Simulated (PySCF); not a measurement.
# C3H6Cl2GeO: a tour of settings, part 2 of 2

PySCF 2.14.0. Atoms count from 0. The steps go on from the part before.

## (6) Spin-spin couplings: HCTH407/STO-3G

The job: settings as JSON, then the geometry in Å.

```
{"job": {"kind": "j", "xc": "HCTH407", "basis": "STO-3G", "scf": {"max_cycle": 51}}, "charge": 0, "multiplicity": 1}
C     -2.240851     0.626248    -0.160054
C     -1.290480    -0.407340     0.682955
O     -1.523900    -0.833548     1.908635
Ge     0.595253    -1.064433    -0.330141
C      2.182795     0.327903     0.287527
Cl     3.852794    -0.280017    -0.501226
Cl     1.720643     2.094274    -0.386685
H     -2.599307     0.080496    -1.165485
H     -1.578551     1.573930    -0.479685
H     -3.188225     0.977523     0.481065
H      1.096043    -2.562107     0.164921
H      0.603040    -0.972307    -1.985720
H      2.365917     0.439915     1.464395
```

Level: HCTH407/STO-3G indirect spin-spin coupling, non-relativistic, gas phase.

Output:

```text
final grid: 113600 points
cycle   1  E = -3155.2012136495  dE = -2.994e+00  |g| = 8.114e-01  |ddm| = 4.443e+00
cycle   2  E = -3105.0039932943  dE =  5.020e+01  |g| = 1.221e+01  |ddm| = 9.311e+00
cycle   3  E = -3151.9597038053  dE = -4.696e+01  |g| = 2.545e+00  |ddm| = 8.357e+00
cycle   4  E = -3152.1106246447  dE = -1.509e-01  |g| = 2.432e+00  |ddm| = 5.604e+00
cycle   5  E = -3155.4282427097  dE = -3.318e+00  |g| = 3.150e-01  |ddm| = 3.144e+00
cycle   6  E = -3155.4474852708  dE = -1.924e-02  |g| = 2.558e-01  |ddm| = 7.192e-01
cycle   7  E = -3155.4688658046  dE = -2.138e-02  |g| = 9.358e-02  |ddm| = 4.599e-01
cycle   8  E = -3155.4713985961  dE = -2.533e-03  |g| = 1.941e-02  |ddm| = 1.334e-01
cycle   9  E = -3155.4715788049  dE = -1.802e-04  |g| = 8.384e-03  |ddm| = 5.682e-02
cycle  10  E = -3155.4716033849  dE = -2.458e-05  |g| = 2.538e-03  |ddm| = 1.757e-02
cycle  11  E = -3155.4716064702  dE = -3.085e-06  |g| = 1.012e-03  |ddm| = 7.891e-03
cycle  12  E = -3155.4716068957  dE = -4.255e-07  |g| = 3.221e-04  |ddm| = 2.333e-03
cycle  13  E = -3155.4716069413  dE = -4.562e-08  |g| = 4.477e-05  |ddm| = 7.047e-04
cycle  14  E = -3155.4716069425  dE = -1.180e-09  |g| = 9.451e-06  |ddm| = 1.399e-04
cycle  15  E = -3155.4716069425  dE = -8.640e-12  |g| = 9.679e-06  |ddm| = 4.533e-05
converged SCF energy = -3155.4716069425

Indirect spin-spin couplings (Hz)
  i      j    bonds     total        FC       PSO       DSO        SD
  0 C    1 C    1     20.023    21.075    -1.276     0.225         -
  0 C    2 O    2      1.855     0.845     0.997     0.013         -
  0 C    4 C    3      2.242     2.234     0.019    -0.011         -
  0 C    7 H    1    108.791   108.334    -0.102     0.559         -
  0 C    8 H    1    109.976   109.491    -0.105     0.591         -
  0 C    9 H    1    112.913   112.511    -0.116     0.518         -
  0 C   10 H    3      3.969     4.351     0.070    -0.452         -
  0 C   11 H    3     -0.131    -0.152    -0.008     0.029         -
  1 C    2 O    1     40.996    30.786    10.352    -0.143         -
  1 C    4 C    2     -0.898    -0.959     0.046     0.015         -
  1 C    7 H    2     -7.322    -7.423    -0.068     0.169         -
  1 C    8 H    2     -6.950    -7.074    -0.079     0.203         -
  1 C    9 H    2     -7.917    -7.723    -0.246     0.053         -
  1 C   10 H    2      3.773     4.047     0.055    -0.329         -
  1 C   11 H    2      3.248     3.470     0.133    -0.355         -
  1 C   12 H    3     -0.290    -0.420     0.035     0.095         -
  2 O    4 C    3     -0.485    -0.337    -0.150     0.002         -
  2 O    7 H    3     -0.004    -0.509     0.367     0.137         -
  2 O    8 H    3      0.018    -0.489     0.376     0.131         -
  2 O    9 H    3      0.418    -0.100     0.531    -0.014         -
  2 O   10 H    3     -0.085    -0.124     0.024     0.015         -
  2 O   11 H    3      0.164    -0.176     0.048     0.292         -
  4 C    7 H    4     -1.311    -1.225     0.078    -0.164         -
  4 C    9 H    4      0.368     0.443     0.059    -0.134         -
  4 C   10 H    2     -2.042    -1.993     0.115    -0.164         -
  4 C   11 H    2     -6.791    -6.757     0.092    -0.126         -
  4 C   12 H    1    117.661   117.917    -1.364     1.109         -
  7 H    8 H    2    -19.259   -18.265     0.360    -1.355         -
  7 H    9 H    2    -15.193   -13.841     0.406    -1.758         -
  7 H   10 H    4     -1.590    -0.454     0.213    -1.349         -
  7 H   11 H    4      0.784    -0.050    -0.153     0.986         -
  7 H   12 H    5     -0.669     0.003     0.170    -0.842         -
  8 H    9 H    2    -14.837   -13.572     0.395    -1.660         -
  8 H   10 H    4     -2.509    -0.781     0.328    -2.057         -
  9 H   10 H    4      1.100     2.244     0.238    -1.382         -
  9 H   11 H    4     -1.233    -0.538     0.178    -0.874         -
  9 H   12 H    5     -0.368    -0.025     0.099    -0.442         -
 10 H   11 H    2      3.478     6.077     0.397    -2.996         -
 10 H   12 H    3     -1.154    -1.000     0.070    -0.225         -
 11 H   12 H    3      2.774     4.689     0.372    -2.287         -
```

It took 13 s on 1 thread of Intel Xeon Platinum 8259CL at 2.50GHz, shared host.

A normal end doesn't make this result sound: all coordinates were scaled by 1.1; the basis STO-3G is minimal. Its HOMO lies at -3.33 eV, against -8.33 eV in step 4 (WP04/pcseg-1), a different level, so the two don't compare directly.

## (7) Outcome

The summary covers parts 1 to 2.

| quantity | value |
| --- | --- |
| 13C shifts against TMS (PBE0/pcSseg-1) | 228.4, 71.1, 43.7 ppm |
| 1H shifts against TMS (PBE0/pcSseg-1, means over atoms taken as alike) | 5.65, 4.53, 2.70 ppm |
| 17O shifts against H2O (PBE0/pcSseg-1) | 794.3 ppm |
| 73Ge shifts against GeMe4 (PBE0/pcSseg-1) | -158 ppm |
| 35Cl shifts against HCl (PBE0/pcSseg-1, means over atoms taken as alike) | 230 ppm |
| potential on the surface of density 0.002 e/bohr³, 1st and 99th percentile | -1.27 V and 1.52 V |
| lowest singlet (PBE0/def2-SVPD) | 3.62 eV (343 nm), f = 0.004 |
| brightest single state of those computed | state 2, 5.64 eV, f = 0.039 |
| lowest triplet | 2.96 eV |
| largest coupling of the table (WP04/pcseg-1) | 1J(C,H) C4–H12, 185.7 Hz |
| property runs in this session | 5, of which 0 failed and 1 gave unsound results |

**Reading.** Single values in the summary come from the first sound run of each kind (PBE0/pcSseg-1; PBE0/def2-SVPD; WP04/pcseg-1), which need not be the best level. C4 stands next to heavy halogen, whose spin-orbit shielding this run leaves out, so the computed shift lies too far downfield, most of all for carbon beside Br or I. H12 (hydrogen on an sp3 CH bonded to 2 Cl and Ge) lies farthest downfield among hydrogen, at 5.65 ppm; its carbon carries Cl, hence the downfield position. At PBE0/pcSseg-1: The widest tensor belongs to O2: span 1502 ppm, with a paramagnetic part of -858 ppm. By nearest atom (PBE0/pcSseg-1), the HOMO sits on O2 45 %; C1 14 % and the LUMO on C1 38 %; O2 26 %. The lowest singlet, at 3.62 eV, is HOMO→LUMO 0.94 and is weak; of the 6 states computed, the strongest absorption comes from state 2 at 5.64 eV. The lowest triplet lies 0.65 eV below the lowest singlet (triplets in Tamm-Dancoff, singlets in full TDDFT). Of the pairs tabulated at WP04/pcseg-1, C4–H12 couples most strongly (185.7 Hz; Fermi contact 184.6 Hz). Couplings across rotatable bonds belong to this one conformer; where others are populated, the observed values are averages, and the simulated multiplets take (2 J gauche + J anti)/3 across rotating chain bonds. Spin-orbit coupling is left out, which matters for shieldings and couplings at and beside the heavy atoms. Couplings from bases without tight functions are rough.
